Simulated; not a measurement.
# Rb4Pt3: what a guessed cell relaxes into, part 2 of 2

Aim: relax a trial structure of Rb4Pt3 and see where it ends.

DFT PBE, scalar-relativistic, plane waves, PAW.

**4. Full relaxation**

The end of the coarse run is made exact in the group found at a tolerance of 0.06 Å and reduced to its primitive cell.

input.yaml reads:

```yaml
crystal:
  lattice:
    - [6.612261519, 0.0, 0.0]
    - [0.0, 6.612261519, 0.0]
    - [0.0, 0.0, 6.612261519]
  atoms:
    - { symbol: Rb, position: [0.5, 0.5, 0.5] }
    - { symbol: Rb, position: [0.0, 0.5, 0.5] }
    - { symbol: Rb, position: [0.5, 0.0, 0.5] }
    - { symbol: Rb, position: [0.5, 0.5, 0.0] }
    - { symbol: Pt, position: [0.5, 0.0, 0.0] }
    - { symbol: Pt, position: [0.0, 0.5, 0.0] }
    - { symbol: Pt, position: [0.0, 0.0, 0.5] }
basis:
  ecutwfc: 420
kpoints:
  mp_grid: { grid: [6, 6, 6] }
hamiltonian:
  xc: pbe
scf:
  occupations: { method: gaussian, width: 0.1 }
output:
  forces: true
  stress: true
  eigenvalues: true
relax:
  adjacent_minimum: "off"
  f_tol: 0.01
  max_steps: 80
  cell: { stress_tol: 0.05 }
```

Run with:

```sh
$ dft run input.yaml --threads 1 --pin off --max-ram 2560MiB --backend cpu --events-out ev --progress --plain --runs-dir out
```

The log of the run, cut to the lines that bear on the results:

```text
Warning: RAYON_NUM_THREADS=1 ignored (pool sized by the plan → 1); use --threads N
[...]
Pseudopotentials: kind: paw
Pseudopotential: Rb, paw, valence charge 9, recommended cutoff 420 eV (normal), Rb.paw
Pseudopotential: Pt, paw, valence charge 18, recommended cutoff 420 eV (normal), Pt.paw
Functional definition: PBE
[...]
Crystal: 7 atoms, lattice volume = 289.101 Å³
Basis set: ecut = 420 eV, 5695 PW (Γ), exchange–correlation on 90×90×90 points (8 copies of the dense FFT grid, shifted against one another)
Bands: 54, of which v1, the nominal top of the filled ones, is band 45 counted from 1 (44 counted from 0)
Symmetry: 48 space group operations
Space group: Pm-3m (ITA 221), of the structure as read, at distance tolerance 6.6e-5 Å
k-points: 20 of 216
[...]
SCF iter   1: F=—  HF=-50630.546253 eV  |F-HF|=—  |Δ(HF+E_count)|=         —  Δρ=1.05e-2  dr2=1.50e-1  ethr=1.77e-3  ⟨swp⟩=8.2  Hψ=4563  notcnv=0
[...]
       -0.000000       0.000000       0.005747
  P = ⅓ Tr σ = 0.0057 GPa (0.057 kbar)
--- Band table (eV; the first three rows and the last of 20) ---
[...]
--- Relaxed structure (3 steps of the walk, 3 accepted, 1 SCFs on fresh bases) ---
  F+E_penalty+E_count = -50630.53198429 eV   max|allowed force component| = 1.778e-29 eV/Å   (the final SCF, on the basis selected at the relaxed cell)
  cell:  # Å, volume = 296.5391 Å³
    - [6.668487472485469, -5.119763768829402e-33, -1.0913603018194335e-33]
    - [-4.092601131822876e-33, 6.668487472485469, 0.0]
    - [-1.0913603018194335e-33, 0.0, 6.668487472485469]
  atoms:
    - { symbol: Rb, position: [0.5, 0.5, 0.5] }
    - { symbol: Rb, position: [8.981986174147429e-46, 0.5, 0.5] }
    - { symbol: Rb, position: [0.5, 1.160621347710435e-46, 0.5] }
    - { symbol: Rb, position: [0.5, 0.5, -8.703591001944226e-47] }
    - { symbol: Pt, position: [0.5, 2.396935392010681e-46, 7.190806176032043e-47] }
    - { symbol: Pt, position: [-5.1766106905065645e-46, 0.5, -3.4059252060639564e-47] }
    - { symbol: Pt, position: [-3.189463583847219e-46, -8.376053099357285e-46, 0.5] }
```

Run time: 77 s. Hardware: 1 thread of Arm Neoverse V1, shared host; peak memory 0.58 GiB.

Step by step:

| step | E - E(step 1) (eV/cell) | largest force component (eV/Å) | pressure (GPa) | volume (Å³) |
| --- | --- | --- | --- | --- |
| 1 | 0.0000 | 0.0000 | 0.25 | 289.10 |
| 2 | -0.0032 | 0.0000 | 0.16 | 291.72 |
| 3 | -0.0054 | 0.0000 | 0.01 | 296.54 |
| 4 | -0.0058 | 0.0000 | 0.01 | 296.54 |

Step 1 is the start. Step 4 repeats the geometry before it on a plane-wave basis chosen anew for that cell, so its energy need not be comparable with the rows above.

|  | before | after | change |
| --- | --- | --- | --- |
| a (Å) | 6.612 | 6.668 | +0.9 % |
| b (Å) | 6.612 | 6.668 | +0.9 % |
| c (Å) | 6.612 | 6.668 | +0.9 % |
| volume (Å³/atom) | 41.30 | 42.36 | +2.6 % |
| shortest distance (Å) | 3.306 | 3.334 | +0.9 % |
| space group (0.01 Å) | Pm-3m | Pm-3m | same |

Forces and stress were held to the start's 48 operations: a distortion of lower symmetry was not tested.

**5. A run with other settings**

Edit input.yaml of step 4 so:

```diff
@@ -2,5 +2,5 @@
   lattice:
-    - [6.612261519, 0.0, 0.0]
-    - [0.0, 6.612261519, 0.0]
-    - [0.0, 0.0, 6.612261519]
+    - [6.6684874725, 0.0, 0.0]
+    - [0.0, 6.6684874725, 0.0]
+    - [0.0, 0.0, 6.6684874725]
   atoms:
@@ -19,12 +19,9 @@
   xc: pbe
+  hubbard: { sites: [{ species: Rb, l: f, u_eff: 30.0 }] }
 scf:
   occupations: { method: gaussian, width: 0.1 }
+  max_iter: 80
 output:
   forces: true
+  eigenvalues: true
   stress: true
-  eigenvalues: true
-relax:
-  adjacent_minimum: "off"
-  f_tol: 0.01
-  max_steps: 80
-  cell: { stress_tol: 0.05 }
```

Run with:

```sh
$ dft run input.yaml --threads 1 --pin off --max-ram 2560MiB --backend cpu --events-out ev --progress --plain --runs-dir out
```

The log of the run:

```text
Error: inconsistent input (hamiltonian.hubbard.sites[].l, hamiltonian.hubbard.sites[].shell): the file of Rb doesn't list 4f, and it can't be added: PBE doesn't bind the shell 4f of the free atom, whose level lies at +0.84 eV. Type an atom or ion with it (hamiltonian.pseudopotentials.projection_atoms), take another file or name another shell
```

It took 0.16 s on 1 thread of Arm Neoverse V1, shared host; peak memory 0.077 GiB.

**6. Diagnosis**

Nothing was computed: the input was turned down at the start. Its message: «inconsistent input (hamiltonian.hubbard.sites[].l, hamiltonian.hubbard.sites[].shell): the file of Rb doesn't list 4f, and it can't be added: PBE doesn't bind the shell 4f of the free atom, whose level lies at +0.84 eV ...»

In the input, hamiltonian.hubbard.sites is [{species: Rb, l: f, u_eff: 30.0}]. The Hubbard term names a species or shell that the system's potentials don't have.

What to do: delete hamiltonian.hubbard.sites.

**7. What came out**

This closing draws on all 2 parts. Changes of volume or cell count from the first structure of part 1.

| quantity | value |
| --- | --- |
| symmetry at the end (tolerance 0.05 Å) | space group Pm-3m (No. 221) |
| conventional cell | a = 6.668 Å, b = 6.668 Å, c = 6.668 Å, α = 90.00°, β = 90.00°, γ = 90.00° |
| volume | 42.36 Å³/atom |
| energy over the elements | +1.14 eV/atom |
| gap on the mesh | none (metal) |

**Reading.** The space group Pm-3m (No. 221) is kept, and the volume per atom grows by 19.5 % from the first guess. With a positive formation energy it can't be a ground state. No finished test with a distortion of lower symmetry is shown, so the end may be a saddle point. The runs treat Pt without spin-orbit coupling.
